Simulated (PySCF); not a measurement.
**Si₃BH₉: a tour of settings**

Aim: see how Si₃BH₉ (`B[SiH2][SiH2][SiH3]`) answers to the choice of functional, basis, grid and SCF options.

Programs: PySCF 2.14.0, with density-fitted response routines of our own. Each step states its level of theory. These are calculated values for one molecule, in the gas phase or a continuum, unless marked as measured. Atoms count from 0, in the outputs and in this text.

## (1) Starting geometry

13 atoms, charge 0, multiplicity 1; geometry from: GFN2-xTB.

Bonds of the start (Å): B0–Si1 1.93, Si1–Si2 2.35, Si2–Si3 2.31, B0–H4 1.17, B0–H5 1.17, Si1–H6 1.47, Si1–H7 1.48, Si2–H8 1.47, Si2–H9 1.47, Si3–H10 1.46, Si3–H11 1.47, Si3–H12 1.47.

## (2) Shielding tensors: PBE0/pcSseg-1

The job: settings as JSON, then the geometry in Å.

```
{"job": {"kind": "nmr", "xc": "PBE0", "basis": "pcSseg-1"}, "charge": 0, "multiplicity": 1}
B     -2.361919     0.432107     0.216443
Si    -1.332641    -0.967336    -0.630139
Si     0.862570    -0.865052     0.196696
Si     1.974250     1.115680    -0.238656
H     -2.359078     1.524273    -0.207504
H     -2.941552     0.257599     1.219154
H     -1.813202    -2.349034    -0.445923
H     -1.195396    -0.873681    -2.097413
H      1.641928    -2.009072    -0.302108
H      0.846770    -1.096833     1.653138
H      3.352475     1.171606     0.253333
H      2.042181     1.406582    -1.673102
H      1.279224     2.253646     0.373842
```

With the program's defaults for keys left out, this is: GIAO PBE0/pcSseg-1 NMR shielding, non-relativistic, gas phase.

Started as:

```sh
$ OMP_NUM_THREADS=1 python probes_run.py task.json out
```

The driver reads the jobs from task.json and runs them one after another.

Standard output:

```text
coarse grid: 11544 points
cycle   1  E = -898.2061844714  dE = -2.077e-01  |g| = 1.559e-01  |ddm| = 3.047e+00
cycle   2  E = -898.2109670073  dE = -4.783e-03  |g| = 9.858e-02  |ddm| = 3.207e-01
cycle   3  E = -898.2138944395  dE = -2.927e-03  |g| = 2.662e-02  |ddm| = 1.654e-01
cycle   4  E = -898.2141708953  dE = -2.765e-04  |g| = 5.413e-03  |ddm| = 4.546e-02
cycle   5  E = -898.2141807380  dE = -9.843e-06  |g| = 1.060e-03  |ddm| = 1.043e-02
final grid: 95336 points
cycle   6  E = -898.2340332454  dE = -1.570e-05  |g| = 2.995e-03  |ddm| = 1.628e-02
cycle   7  E = -898.2340337402  dE = -4.948e-07  |g| = 2.411e-03  |ddm| = 6.669e-03
cycle   8  E = -898.2340357712  dE = -2.031e-06  |g| = 2.528e-04  |ddm| = 3.503e-03
cycle   9  E = -898.2340357963  dE = -2.507e-08  |g| = 5.181e-05  |ddm| = 5.056e-04
cycle  10  E = -898.2340357972  dE = -8.679e-10  |g| = 1.619e-05  |ddm| = 1.034e-04
converged SCF energy = -898.2340357972

GIAO shielding tensors (ppm)
atom      isotropic    diamagn.    paramagn.     s11        s22        s33       span
  0 B      -16.400     197.932    -214.332   -150.190    -52.802    153.791    303.981
  1 Si     460.645     881.480    -420.835    436.036    453.539    492.361     56.324
  2 Si     478.007     881.079    -403.072    466.884    470.645    496.492     29.608
  3 Si     462.580     880.151    -417.571    448.316    459.714    479.708     31.392
  4 H       21.030      30.133      -9.103      7.161     26.564     29.367     22.206
  5 H       20.975      29.805      -8.829      7.672     26.490     28.764     21.093
  6 H       27.780      29.532      -1.751     24.724     25.094     33.523      8.799
  7 H       27.828      29.802      -1.974     24.565     26.083     32.836      8.271
  8 H       28.153      29.443      -1.290     24.487     25.884     34.087      9.600
  9 H       28.309      29.869      -1.559     24.555     26.149     34.224      9.669
 10 H       28.150      28.727      -0.577     24.593     25.558     34.300      9.708
 11 H       28.173      29.259      -1.086     24.830     26.228     33.460      8.630
 12 H       28.424      29.575      -1.151     24.920     26.592     33.759      8.839
```

It took 24 s on 1 thread of Arm Neoverse N1, shared host; peak memory 0.66 GiB.

Shifts follow as δ = σ(reference) − σ, with reference shieldings (ppm) from runs at the same level and on the same kind of geometry: 1H TMS 31.72, 29Si TMS 349.2, 11B BF3·OEt2 100.1. The references are single molecules in the gas phase. Atoms listed in one row are averaged.

| atoms | environment | σ (ppm) | δ (ppm) |
| --- | --- | --- | --- |
| H4, H5 | hydrogen on a boron bonded to Si | 21.00 | 10.71 |
| H6, H7 | hydrogen on a silicon bonded to B, Si | 27.80 | 3.91 |
| H8, H9 | hydrogen on a silicon bonded to 2 Si | 28.23 | 3.49 |
| H10, H11, H12 | hydrogen on a silicon bonded to Si | 28.25 | 3.47 |
| B0 | boron bonded to Si, 2 H | -16.4 | 116.5 |
| Si1 | silicon bonded to B, Si, 2 H | 460.6 | -111.5 |
| Si3 | silicon bonded to Si, 3 H | 462.6 | -113.4 |
| Si2 | silicon bonded to 2 Si, 2 H | 478.0 | -128.8 |

The run also stored atomic charges by several schemes (e):

| atoms | Mulliken | IAO | Hirshfeld | ESP fit |
| --- | --- | --- | --- | --- |
| B0 | -0.14 | -0.21 | 0.08 | 0.34 |
| Si1 | 0.09 | 0.31 | 0.17 | 0.04 |
| Si2 | -0.03 | 0.16 | 0.16 | 0.11 |
| Si3 | 0.22 | 0.30 | 0.21 | 0.21 |

Mayer bond orders: B0–Si1 0.97, Si1–Si2 0.89, Si2–Si3 0.90.

The fields below are evaluated on a grid from the run's orbitals.

Frontier orbitals at PBE0/pcSseg-1, with the share of their density that lies nearest to each atom:

| orbital | energy (eV) | lies on |
| --- | --- | --- |
| HOMO | -8.18 | Si1, Si2 about 26 % each; B0 12 %; Si3 9 % |
| LUMO | -2.66 | B0 52 %; H4, H5 about 12 % each; Si1, Si2 about 6 % each |

ELF in a plane through or near 5 of the atoms.

Values, 10 rows by 14 columns:
```
0.00 0.00 0.00 0.00 0.00 0.00 0.00 0.00 0.00 0.00 0.00 0.00 0.00 0.00
0.00 0.00 0.00 0.00 0.00 0.00 0.00 0.00 0.00 0.01 0.00 0.00 0.00 0.00
0.00 0.00 0.00 0.03 0.83 0.97 0.21 0.00 0.87 0.94 0.19 0.00 0.00 0.00
0.00 0.00 0.02 0.12 0.98 1.00 0.68 0.01 0.93 0.96 0.39 0.08 0.00 0.00
0.00 0.04 0.98 0.99 0.30 0.16 0.34 0.08 0.64 0.20 0.46 0.14 0.00 0.00
0.00 0.04 0.98 0.99 0.39 0.96 0.33 0.90 0.37 0.57 0.32 0.02 0.00 0.00
0.00 0.00 0.06 0.07 0.12 0.49 0.60 0.72 0.57 0.94 0.95 0.17 0.00 0.00
0.00 0.00 0.00 0.00 0.14 0.99 1.00 0.27 0.12 0.99 1.00 0.29 0.00 0.00
0.00 0.00 0.00 0.00 0.06 0.94 0.97 0.05 0.00 0.10 0.09 0.00 0.00 0.00
0.00 0.00 0.00 0.00 0.00 0.00 0.00 0.00 0.00 0.00 0.00 0.00 0.00 0.00
```
The map spans 12.3 Å across and 10.0 Å up, centred on the molecule. Atoms in the plane (x, y in Å): B0 (2.2, 1.1), Si2 (-0.6, -1.0), H8 (-1.0, -2.4), H10 (-3.5, 0.2), H12 (-1.8, 1.9).

On the surface of density 0.002 e/bohr³ the electrostatic potential runs from -0.03 to 1.75 V.

## (3) Excited states and response: PBE0/def2-SVPD

Same as in step 2 but for these lines:

```diff
@@ -1,2 +1,2 @@
-{"job": {"kind": "nmr", "xc": "PBE0", "basis": "pcSseg-1"}, "charge": 0, "multiplicity": 1}
+{"job": {"kind": "uv", "xc": "PBE0", "basis": "def2-SVPD", "nstates": 6, "ntriplets": 2}, "charge": 0, "multiplicity": 1}
 B     -2.361919     0.432107     0.216443
```

With the program's defaults for keys left out, this is: TDDFT PBE0/def2-SVPD, vertical, gas phase, core orbitals frozen in the response.

Standard output:

```text
coarse grid: 11544 points
cycle   1  E = -897.8613604368  dE = -2.215e-01  |g| = 1.435e-01  |ddm| = 3.960e+00
cycle   2  E = -897.8661941262  dE = -4.834e-03  |g| = 8.312e-02  |ddm| = 5.111e-01
cycle   3  E = -897.8686719987  dE = -2.478e-03  |g| = 3.165e-02  |ddm| = 2.379e-01
cycle   4  E = -897.8691060102  dE = -4.340e-04  |g| = 4.529e-03  |ddm| = 6.914e-02
cycle   5  E = -897.8691145315  dE = -8.521e-06  |g| = 9.896e-04  |ddm| = 1.303e-02
final grid: 95336 points
cycle   6  E = -897.9802924318  dE = -1.294e-05  |g| = 2.469e-03  |ddm| = 4.518e-02
cycle   7  E = -897.9802926019  dE = -1.702e-07  |g| = 2.344e-03  |ddm| = 1.027e-02
cycle   8  E = -897.9802948823  dE = -2.280e-06  |g| = 1.789e-04  |ddm| = 4.711e-03
cycle   9  E = -897.9802948972  dE = -1.494e-08  |g| = 4.721e-05  |ddm| = 5.310e-04
cycle  10  E = -897.9802948981  dE = -8.861e-10  |g| = 1.681e-05  |ddm| = 1.401e-04
converged SCF energy = -897.9802948981

Static polarisability (au): isotropic 107.051, principal 89.356 103.761 128.036

Singlet excitations
state   eV       nm        f      main configurations
  1   4.2649    290.7   0.05995   H->L 0.65, H-1->L 0.18, H-2->L 0.11
  2   4.7718    259.8   0.02499   H-1->L 0.68, H->L 0.27
  3   5.1191    242.2   0.02339   H-2->L 0.59, H-3->L 0.27
  4   5.4115    229.1   0.03357   H-3->L 0.54, H-2->L 0.25, H-1->L 0.09
  5   5.9743    207.5   0.01484   H-4->L 0.89
  6   6.2505    198.4   0.00056   H-7->L 0.54, H-5->L 0.24, H-3->L 0.14

Triplet excitations (Tamm-Dancoff, eV): 3.2970 4.3102
```

Run time: 27 s. Hardware: 1 thread of Arm Neoverse N1, shared host; peak memory 0.7 GiB.

Frontier orbitals and where they lie:

| orbital | eV | atoms |
| --- | --- | --- |
| HOMO−3 | -9.43 | Si1 24 %, H6 17 %, B0 15 % |
| HOMO−2 | -9.06 | Si1 25 %, H7 18 %, Si2 16 % |
| HOMO−1 | -8.60 | Si2 24 %, Si3 20 %, Si1 13 % |
| HOMO | -8.10 | Si2 28 %, Si1 28 %, B0 13 % |
| LUMO | -2.64 | B0 51 %, Si1 17 %, H5 8 % |
| LUMO+1 | -0.29 | Si3 23 %, Si1 21 %, Si2 21 % |
| LUMO+2 | 0.15 | Si2 32 %, Si3 21 %, H9 12 % |

With each of the 6 states as a Gaussian band of 0.4 eV half-width at 1/e, the curve within the window shown has maxima at 286 nm (ε 2,700), 238 nm (ε 2,300) L/(mol cm). Beyond the last state computed it falls off for lack of states. The curve at chosen wavelengths:

nm, ε (L/mol/cm) and a bar:
```
      189         89 
      195        277 ##
      201        548 #####
      207        802 ########
      213       1061 ###########
      219       1426 ################
      225       1852 ####################
      231       2169 ########################
      237       2283 #########################
      243       2236 #########################
      249       2131 ########################
      255       2054 #######################
      261       2061 #######################
      266       2150 ########################
      272       2335 ##########################
      278       2541 ############################
      284       2671 ##############################
      290       2649 ##############################
      296       2453 ###########################
      302       2118 ########################
      308       1709 ###################
      314       1295 ##############
      320        928 ##########
      326        632 ######
      332        411 ####
      338        257 ##
```

Leading natural transition orbitals of singlet state 1: the hole lies on B0 30 %; Si1 25 %; Si2 11 %; the particle on B0 56 %; H4, H5 about 13 % each.

Ground-state properties from the same run:

| property | computed |
| --- | --- |
| dipole moment (D) | 0.29 |
| polarisability (Å³) | 15.86 |
| HOMO–LUMO gap (eV) | 5.46 |
| −ε(HOMO) (eV) | 8.10 |

(Continued in part 2 of 2.)
